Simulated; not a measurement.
# CsBrF6: the cost of one run

Program: an electronic-structure code. Level of theory: DFT PBE, scalar-relativistic, plane waves, PAW. These are calculated values, not measurements.

1 further run of the same task is left out (set aside as unsound or not needed).

### 1 Starting point

The structure is trigonal, space group R-3 (No. 148). Conventional cell: a = 8.253 Å, b = 8.253 Å, c = 8.287 Å, α = 90.00°, β = 90.00°, γ = 120.00°. Cs (site symmetry -3) is surrounded by 12 F at 3.24 to 3.40 Å. Br (site symmetry -3) is surrounded by 6 F at 1.90 Å. F (site symmetry 1) is surrounded by 1 Br at 1.90 Å.

Structure file:

```
CELL_PARAMETERS angstrom
4.12656 2.38247 2.76229
-4.12656 2.38247 2.76229
0.00000 -4.76494 2.76229
ATOMIC_POSITIONS crystal
Cs 0.50000 0.50000 0.50000
Br 0.00000 0.00000 0.00000
F 0.07990 0.77153 0.74441
F 0.74441 0.07990 0.77153
F 0.77153 0.74441 0.07990
F 0.92010 0.22847 0.25559
F 0.25559 0.92010 0.22847
F 0.22847 0.25559 0.92010
```

It is the result of an earlier relaxation at this level (volume 20.37 Å³/atom; gap on the mesh: 4.03 eV).

### 2 The same geometry with r2SCAN

Input file input.yaml:

```yaml
crystal:
  lattice:
    - [4.1265591442, 2.3824700327, 2.7622854889]
    - [-4.1265591442, 2.3824700327, 2.7622854889]
    - [0.0, -4.7649400655, 2.7622854889]
  atoms:
    - { symbol: Cs, position: [0.5, 0.5, 0.5] }
    - { symbol: Br, position: [0.0, 0.0, 0.0] }
    - { symbol: F, position: [0.0798959955, 0.7715298816, 0.7444109791] }
    - { symbol: F, position: [0.7444109791, 0.0798959955, 0.7715298816] }
    - { symbol: F, position: [0.7715298816, 0.7444109791, 0.0798959955] }
    - { symbol: F, position: [0.9201040045, 0.2284701184, 0.2555890209] }
    - { symbol: F, position: [0.2555890209, 0.9201040045, 0.2284701184] }
    - { symbol: F, position: [0.2284701184, 0.2555890209, 0.9201040045] }
basis:
  ecutwfc: 500
kpoints:
  mp_grid: { grid: [6, 6, 6] }
  band_path:
    path:
      - [[0.0, 0.0, 0.0], [0.5, 0.0, 0.0], [0.5, -0.5, 0.5], [0.39070946, -0.60929054, 0.39070946]]
      - [[0.39070946, 0.39070946, 0.39070946], [0.0, 0.0, 0.0], [0.5, -0.5, 0.0]]
    npoints: 14
hamiltonian:
  xc: r2scan
scf:
  occupations: { method: gaussian, width: 0.02 }
  n_extra_bands: 20
output:
  forces: true
  stress: true
  eigenvalues: true
  populations: true
  dos: { projected: true, de: 0.02, nscf_kmesh: { grid: [9, 9, 9] } }
  bader: true
  write_density: true
  write_potential: true
  elf: true
  volumetric_format: npy
```

On the command line:

```console
dft run input.yaml --threads 2 --pin off --max-ram 5120MiB --backend cpu --events-out ev --progress --plain --runs-dir out
```

What time and memory should one allow on 2 threads of Arm Neoverse V2, shared host?

About 75 s, with a peak of 1.2 GiB.
